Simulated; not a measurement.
# WSe: magnetic states

This session on WSe sets out to find which magnetic order is lowest.

Computed with an electronic-structure code (DFT PBEsol, scalar-relativistic, plane waves, PAW, unless a step's input says otherwise).

2 further runs of the same task are left out: 2 set aside as unsound or not needed.

## 1. The starting structure

The structure is cubic, space group Fm-3m (No. 225). The conventional cell has a = 5.165 Å, b = 5.165 Å, c = 5.165 Å, α = 90.00°, β = 90.00°, γ = 90.00°. W (site symmetry m-3m) has 6 Se at 2.58 Å in its first shell of neighbours. Around Se (site symmetry m-3m) lie 6 W at 2.58 Å.

Coordinates:

```
CELL_PARAMETERS angstrom
0.00000 2.58235 2.58235
2.58235 0.00000 2.58235
2.58235 2.58235 0.00000
ATOMIC_POSITIONS crystal
W 0.00000 0.00000 0.00000
Se 0.50000 0.50000 0.50000
```

It is the result of an earlier relaxation at this level (volume 17.22 Å³/atom; gap on the mesh: none (metal)).

The structure is invented: a known structure type filled with these elements, not a reported compound.

## 2. Magnetic start: large parallel starting moments

The input, input.yaml:

```yaml
crystal:
  lattice:
    - [0.0, 2.5823482566, 2.5823482566]
    - [2.5823482566, 0.0, 2.5823482566]
    - [2.5823482566, 2.5823482566, 0.0]
  atoms:
    - { symbol: W, position: [0.0, 0.0, 0.0], spin: 2.5 }
    - { symbol: Se, position: [0.5, 0.5, 0.5] }
basis:
  ecutwfc: 420
kpoints:
  mp_grid: { grid: [14, 14, 14] }
hamiltonian:
  xc: pbesol
scf:
  occupations: { method: gaussian, width: 0.1 }
  lower_state_search: "off"
output:
  forces: true
  stress: true
  eigenvalues: true
  populations: true
magnetization:
  spin_polarized: true
```

Run with:

```bash
dft run input.yaml --threads 1 --pin off --max-ram 2560MiB --backend cpu --events-out ev --progress --plain --runs-dir out
```

Output:

```text
Warning: RAYON_NUM_THREADS=1 ignored (pool sized by the plan → 1); use --threads N
Engine: dft, x86_64-unknown-linux-gnu
Pseudopotentials: kind: paw
Pseudopotential: W, paw, valence charge 14, recommended cutoff 420 eV (normal), W.paw
Pseudopotential: Se, paw, valence charge 16, recommended cutoff 420 eV (normal), Se.paw
Functional definition: PBEsol
  exchange = pbesol_x
  correlation = pbesol_c
Crystal: 2 atoms, lattice volume = 34.441 Å³
Basis set: ecut = 420 eV, 645 PW (Γ), exchange–correlation on 50×50×50 points (8 copies of the dense FFT grid, shifted against one another)
Bands: 21, of which v1, the nominal top of the filled ones, is band 15 counted from 1 (14 counted from 0)
Symmetry: 48 space group operations
Space group: Fm-3m (ITA 225), of the structure as read, at distance tolerance 3.3e-5 Å
Magnetic group: BNS 225.116 (UNI 1618), of the structure as read, at distance tolerance 3.3e-5 Å
k-points: 104 of 2744
Non-local potential: W, projectors of the file, l = 0: 3, l = 1: 2, l = 2: 2, l = 3: 1
Non-local potential: Se, projectors of the file, l = 0: 2, l = 1: 2, l = 2: 3, l = 3: 1
PAW form: soft (Blöchl's): semilocal exchange-correlation on the pseudo side does not see the compensation charge
PAW frozen core: W, regenerated for the run's functional, and the local potential with it (the file was generated under x = pbe(κ = 0.804, μ = 0.2195149727645171), c = pbe(β = 0.06672455060314922))
PAW frozen core: Se, regenerated for the run's functional, and the local potential with it (the file was generated under x = pbe(κ = 0.804, μ = 0.2195149727645171), c = pbe(β = 0.06672455060314922))
PAW one-centre angular grid: W, 590 points (default); XC on 64 Gauss nodes
PAW one-centre angular grid: Se, 590 points (default); XC on 64 Gauss nodes
Initial density: superposition of atomic densities (chi_scale 0.1, normalization cell)
Starting moments: Σ|m| = 2.5 μB on 1 of 2 sites
Initial wavefunctions: pseudopotential atomic-orbital guess
Functional: x = pbesol(κ = 0.804, μ = 0.12345679012345678), c = pbesol(β = 0.046)
iter 1 solved again at ethr=1.80e-4 eV; its pass at ethr=3.10e-3 eV (dr2=5.41e-2 eV) is discarded
SCF iter   1: F=—  HF=-15678.186938 eV  |F-HF|=—  |Δ(HF+E_count)|=         —  Δρ=5.67e-2 (↑5.67e-2 ↓5.64e-2)  dr2=5.44e-2  dr2_m=9.78e-1  M=1.491 μB ∫|m|=1.503 μB  β_m=0.30  ethr=1.80e-4  ⟨swp⟩=1.0  Hψ=26461  notcnv=0
preconditioner: auto → Kerker (q_TF=auto, 2.666 Å⁻¹)  [metal: Δε(μ)=0.005 eV  Ē_g=10.373 eV  σ=0.100 eV  W_gap=0.03  n_scr=14 (ndim 8)  ℏωp=21.9 eV  f_vac=0.000  D(μ)=2.93/eV (n_scr^D=26)]
spin=Collinear: Kerker preconditioning applied to the charge; magnetization (m = ρ↑ − ρ↓) channel mixes plain (no charge-response kernel on spin).
SCF iter   2: F=—  HF=-15678.323555 eV  |F-HF|=—  |Δ(HF+E_count)|=   1.37e-1  Δρ=4.19e-2 (↑4.19e-2 ↓4.17e-2)  dr2=3.20e-2  dr2_m=5.33e-1  M=1.401 μB ∫|m|=1.415 μB  β_m=0.30  ethr=1.80e-4  ⟨swp⟩=2.0  Hψ=5546  notcnv=0
SCF iter   3: F=—  HF=-15678.400485 eV  |F-HF|=—  |Δ(HF+E_count)|=   7.69e-2  Δρ=3.09e-2 (↑2.98e-2 ↓3.09e-2)  dr2=1.08e-3  dr2_m=2.90e-1  M=1.326 μB ∫|m|=1.340 μB  β_m=0.30  ethr=1.07e-4  ⟨swp⟩=2.1  Hψ=7303  notcnv=0
SCF iter   4: F=—  HF=-15678.439880 eV  |F-HF|=—  |Δ(HF+E_count)|=   3.94e-2  Δρ=2.30e-2 (↑2.26e-2 ↓2.30e-2)  dr2=5.35e-4  dr2_m=1.63e-1  M=1.263 μB ∫|m|=1.277 μB  β_m=0.30  ethr=3.61e-6  ⟨swp⟩=2.0  Hψ=6386  notcnv=0
SCF iter   5: F=—  HF=-15678.462734 eV  |F-HF|=—  |Δ(HF+E_count)|=   2.29e-2  Δρ=1.74e-2 (↑1.74e-2 ↓1.70e-2)  dr2=1.85e-4  dr2_m=9.38e-2  M=1.209 μB ∫|m|=1.221 μB  β_m=0.30  ethr=1.78e-6  ⟨swp⟩=2.0  Hψ=7567  notcnv=0
SCF iter   6: F=—  HF=-15678.476403 eV  |F-HF|=—  |Δ(HF+E_count)|=   1.37e-2  Δρ=1.34e-2 (↑1.34e-2 ↓1.30e-2)  dr2=1.18e-4  dr2_m=5.53e-2  M=1.159 μB ∫|m|=1.171 μB  β_m=0.30  ethr=6.18e-7  ⟨swp⟩=2.0  Hψ=6519  notcnv=0
SCF iter   7: F=—  HF=-15678.484991 eV  |F-HF|=—  |Δ(HF+E_count)|=   8.59e-3  Δρ=1.04e-2 (↑1.04e-2 ↓1.03e-2)  dr2=1.57e-5  dr2_m=3.37e-2  M=1.113 μB ∫|m|=1.124 μB  β_m=0.30  ethr=3.92e-7  ⟨swp⟩=2.1  Hψ=7320  notcnv=0
SCF iter   8: F=—  HF=-15678.490795 eV  |F-HF|=—  |Δ(HF+E_count)|=   5.80e-3  Δρ=8.35e-3 (↑8.35e-3 ↓8.22e-3)  dr2=2.61e-5  dr2_m=2.17e-2  M=1.069 μB ∫|m|=1.079 μB  β_m=0.30  ethr=5.25e-8  ⟨swp⟩=2.6  Hψ=7813  notcnv=0
Mixer restart at iter 8: flushing history
spin-set hold released at iteration 8 (site moments contracting): the magnetisation degrees of freedom join the quasi-Newton model from the next iteration; the mixer history was flushed
SCF iter   9: F=—  HF=-15678.494976 eV  |F-HF|=—  |Δ(HF+E_count)|=   4.18e-3  Δρ=6.90e-3 (↑6.90e-3 ↓6.73e-3)  dr2=4.12e-5  dr2_m=1.46e-2  M=1.027 μB ∫|m|=1.036 μB  β_m=0.51  ethr=5.25e-8  ⟨swp⟩=2.3  Hψ=7698  notcnv=0
SCF iter  10: F=—  HF=-15678.507110 eV  |F-HF|=—  |Δ(HF+E_count)|=   1.21e-2  Δρ=3.43e-3 (↑3.43e-3 ↓3.23e-3)  dr2=3.59e-5  dr2_m=3.49e-3  M=0.829 μB ∫|m|=0.837 μB  β_m=0.52  ethr=5.25e-8  ⟨swp⟩=3.1  Hψ=8855  notcnv=0
SCF iter  11: F=—  HF=-15678.517054 eV  |F-HF|=—  |Δ(HF+E_count)|=   9.94e-3  Δρ=2.35e-3 (↑2.35e-3 ↓2.11e-3)  dr2=4.22e-5  dr2_m=1.56e-3  M=0.582 μB ∫|m|=0.588 μB  β_m=0.16  ethr=5.25e-8  ⟨swp⟩=3.2  Hψ=9695  notcnv=0
SCF iter  12: F=—  HF=-15678.522789 eV  |F-HF|=—  |Δ(HF+E_count)|=   5.74e-3  Δρ=1.82e-3 (↑1.82e-3 ↓1.61e-3)  dr2=1.30e-4  dr2_m=8.48e-4  M=0.402 μB ∫|m|=0.407 μB  β_m=0.52  ethr=5.25e-8  ⟨swp⟩=3.0  Hψ=9717  notcnv=0  defer=1
SCF iter  13: F=—  HF=-15678.525873 eV  |F-HF|=—  |Δ(HF+E_count)|=   3.08e-3  Δρ=1.81e-3 (↑1.81e-3 ↓1.52e-3)  dr2=6.86e-4  dr2_m=7.76e-4  M=-0.256 μB ∫|m|=0.258 μB  β_m=0.52  ethr=5.25e-8  ⟨swp⟩=4.4  Hψ=13309  notcnv=0  defer=58
SCF iter  14: F=—  HF=-15678.528600 eV  |F-HF|=—  |Δ(HF+E_count)|=   2.73e-3  Δρ=8.09e-4 (↑2.27e-4 ↓8.09e-4)  dr2=1.12e-4  dr2_m=4.98e-5  M=-0.010 μB ∫|m|=0.011 μB  β_m=0.76  ethr=5.25e-8  ⟨swp⟩=3.2  Hψ=10578  notcnv=0  defer=63
SCF iter  15: F=—  HF=-15678.528578 eV  |F-HF|=—  |Δ(HF+E_count)|=   2.19e-5  Δρ=3.43e-4 (↑3.43e-4 ↓1.80e-4)  dr2=1.04e-5  dr2_m=1.93e-5  M=0.042 μB ∫|m|=0.042 μB  β_m=0.88  ethr=5.25e-8  ⟨swp⟩=3.0  Hψ=8287  notcnv=0  defer=69
SCF iter  16: F=—  HF=-15678.528654 eV  |F-HF|=—  |Δ(HF+E_count)|=   7.55e-5  Δρ=4.95e-5 (↑4.02e-5 ↓4.95e-5)  dr2=8.70e-7  dr2_m=3.60e-7  M=-0.006 μB ∫|m|=0.006 μB  β_m=0.94  ethr=3.48e-8  ⟨swp⟩=2.9  Hψ=7811  notcnv=0  defer=70
SCF iter  17: F=—  HF=-15678.528655 eV  |F-HF|=—  |Δ(HF+E_count)|=   1.23e-6  Δρ=2.91e-5 (↑2.91e-5 ↓1.07e-5)  dr2=2.09e-7  dr2_m=3.72e-8  M=0.001 μB ∫|m|=0.001 μB  β_m=0.83  ethr=2.90e-9  ⟨swp⟩=2.0  Hψ=7417  notcnv=0  defer=72
iter 18 did not close the SCF: its close was put off for a magnetic moment that had not settled (scf_convergence_deferred on its scf_iter line)
SCF iter  18: F=-15678.528655 eV  HF=-15678.528655 eV  |F-HF|=6.92e-9  |Δ(HF+E_count)|=   3.70e-8  Δρ=1.80e-5 (↑1.80e-5 ↓5.49e-6)  dr2=4.95e-8  dr2_m=2.81e-8  M=0.001 μB ∫|m|=0.001 μB  β_m=0.83  ethr=3.33e-10  ⟨swp⟩=6.6  Hψ=16300  notcnv=0
iter 19 did not close the SCF: its close was put off for a magnetic moment that had not settled (scf_convergence_deferred on its scf_iter line)
SCF iter  19: F=-15678.528655 eV  HF=-15678.528655 eV  |F-HF|=2.58e-9  |Δ(HF+E_count)|=   8.12e-8  Δρ=6.23e-6 (↑6.23e-6 ↓2.31e-6)  dr2=9.71e-9  dr2_m=1.67e-9  M=0.000 μB ∫|m|=0.000 μB  β_m=0.92  ethr=1.65e-10  ⟨swp⟩=2.1  Hψ=13974  notcnv=0
iter 20 did not close the SCF: its close was put off for a magnetic moment that had not settled (scf_convergence_deferred on its scf_iter line)
SCF iter  20: F=-15678.528655 eV  HF=-15678.528655 eV  |F-HF|=7.64e-11  |Δ(HF+E_count)|=   2.44e-9  Δρ=1.12e-6 (↑7.39e-7 ↓1.12e-6)  dr2=3.65e-10  dr2_m=5.61e-11  M=-0.000 μB ∫|m|=0.000 μB  β_m=0.96  ethr=3.24e-11  ⟨swp⟩=1.9  Hψ=13083  notcnv=0
SCF iter  21: F=-15678.528655 eV  HF=-15678.528655 eV  |F-HF|=1.82e-12  |Δ(HF+E_count)|=  1.38e-10  Δρ=1.35e-7 (↑1.09e-7 ↓1.35e-7)  dr2=7.52e-12  dr2_m=2.04e-12  M=-0.000 μB ∫|m|=0.000 μB  ethr=1.22e-12  ⟨swp⟩=1.0  Hψ=10895  notcnv=0
WARN: the starting moments were not kept: the SCF closed with an absolute magnetisation of 1.4e-5 μB, where they sum to 2.5 μB in size (1 site). That is at most 0.1 of that sum. Measured as dr2_m measures the in/out step, that magnetisation stands 4.3e-11 eV from none, at or under the dr2_threshold of 1.0e-7 eV: it is no larger than a step whose dr2_m would equal this threshold. The system may hold no moment; this SCF shows only that its start led to no more than that. To try another start: raise the starting moments (crystal.atoms[].spin, magnetization.per_species, magnetization.initial_magnetization, or on a non-collinear deck that types none of these the spinor_matrix: blocks that start its atoms; where the total moment is fixed, keep their sum and leave initial_magnetization as it is; typed ones take the place of any that the run laid by itself, positive ones on a crystal's lanthanoids without a Hubbard term where scf.initial_density.shell_occupations: [] is typed) or, if the notice of its spin-set hold's release reads "site moments contracting" or "site moments show no strong build", lengthen the hold (scf.mixing.spin_hold: { on: { confirm: 4 } }). Each may lead to a state that holds a moment. A second SCF, from the converged charge density, with the starting moments and any scf.initial_density.shell_occupations laid on it anew, would have followed, and was not run: the deck does not ask for one (magnetization.retry_lost_moments is false, the default). To let it run, set magnetization.retry_lost_moments: true and run the deck again, where that key's refused combinations let it; where memory then withholds it, that run's warning says so.
SCF 1 converged in 21 iterations: F = -15678.528655 eV  dr2 = 7.52e-12
SCF converged after 21 iterations
Magnetization: -0.0000 μB (15.0000 up, 15.0000 down)
Absolute magnetization: 0.0000 μB (∫|ρ↑−ρ↓|, with the PAW one-centre terms)
Spin contamination: 0.0000 ħ² per cell (⟨S²⟩ above its minimum at these occupations)
Per-site moments (μB) at R_I (Å): [(-1.001808956098005e-5, 1.0652186558475), (-9.682219437738443e-8, 1.0652186558475)]
Free energy (F): -15678.528655 eV
Harris-Foulkes:  -15678.528655 eV  (|F-HF|=1.82e-12)
Internal energy: -15678.513614 eV  (E = F + TS)
E sigma→0 (E₀):  -15678.521135 eV
Entropy (-TS):   -0.015040 eV (-7.520 meV/atom)
Fermi energy:    18.185433 eV
--- Per-component energies (eV) ---
  E_band       = -405.030233
  E_kinetic    = 573.317088
  E_local      = -2704.549385  (includes V_loc(G=0)·N_el)
  E_nonlocal   = -584.173378
  E_hartree    = 1280.579156
  E_xc         = -368.509175
  E_vxc        = -336.916457  (∫ρ·V_xc dr)
  E_paw        = -10306.872744  (= ΣΔE_a)
  E_vpaw       = 86.134191  (= ΣTr[D̂ρ^β])
  E_aug_tail   = -0.000677  (compensation charges beyond the density's cutoff)
  E_ewald      = -3569.534743
  E_core_change = 1.230243  (= ΣΔE_core)
  E_smearing   = -0.015040  (= −TS)
  E_closure    = 0.000000  (closes the sum)
  Σ components = -15678.528655   (vs F -15678.528655, Δ=0.00e0)
--- Forces (eV/Å), atoms counted from 1 ---
  atom   1  W     -0.00000000     0.00000000     0.00000000
  atom   2  Se    -0.00000000     0.00000000     0.00000000
  max |Σ_I F_I| component: 4.80e-30 eV/Å
--- Stress (GPa, compression-positive) ---
       -0.002902       0.000000       0.000000
       -0.000000      -0.002902       0.000000
        0.000000       0.000000      -0.002902
  P = ⅓ Tr σ = -0.0029 GPa (-0.029 kbar)
--- Band table (eV; the first three rows and the last of 208) ---
  k-point 0 ↑: bands = ["-56.2892", "-31.4147", "-31.4147", "-31.3987", "-31.3987", "-31.3987", "-20.5632", "-20.5632", "-20.5632", "1.2772", "15.4862", "15.4862", "15.4862", "15.8657", "15.8657", "15.8657", "16.4056", "16.4056", "19.7690", "25.6040", "31.3751"]
  k-point 1 ↑: bands = ["-56.2890", "-31.4148", "-31.4148", "-31.3987", "-31.3986", "-31.3986", "-20.5689", "-20.5635", "-20.5635", "1.3508", "14.6195", "14.8164", "14.8164", "16.0072", "16.0072", "16.3086", "17.1310", "17.1310", "20.2531", "25.7836", "30.3357"]
  k-point 2 ↑: bands = ["-56.2886", "-31.4150", "-31.4150", "-31.3986", "-31.3985", "-31.3985", "-20.5848", "-20.5644", "-20.5644", "1.5656", "13.3759", "13.9882", "13.9882", "16.2522", "16.2522", "16.6073", "18.2942", "18.2942", "21.3640", "26.1348", "29.0117"]
  k-point 103 ↓: bands = ["-56.2848", "-31.4153", "-31.4141", "-31.3984", "-31.3979", "-31.3971", "-20.6376", "-20.6250", "-20.6017", "3.0398", "11.5481", "11.5888", "11.8900", "17.1100", "18.0265", "18.0531", "19.0430", "19.5236", "24.4555", "26.7856", "26.9816"]
--- Löwdin populations: 2 sites ---
  site symbol       q [e]    m [muB]
     0      W     13.8722    -0.0000
     1     Se     15.9545     0.0000
  spilling = 0.005777 (of n_electrons = 30.000000)
```

Run time: 8.5 s. Hardware: 1 thread of Intel Xeon 6975P-C (Granite Rapids), shared host; peak memory 0.47 GiB.

Read-out: -7839.2606 eV/atom at zero smearing, pressure 0.00 GPa and no gap on the mesh. The moments have vanished. The log warns that the starting moments were lost.

(Continued in part 2 of 2.)
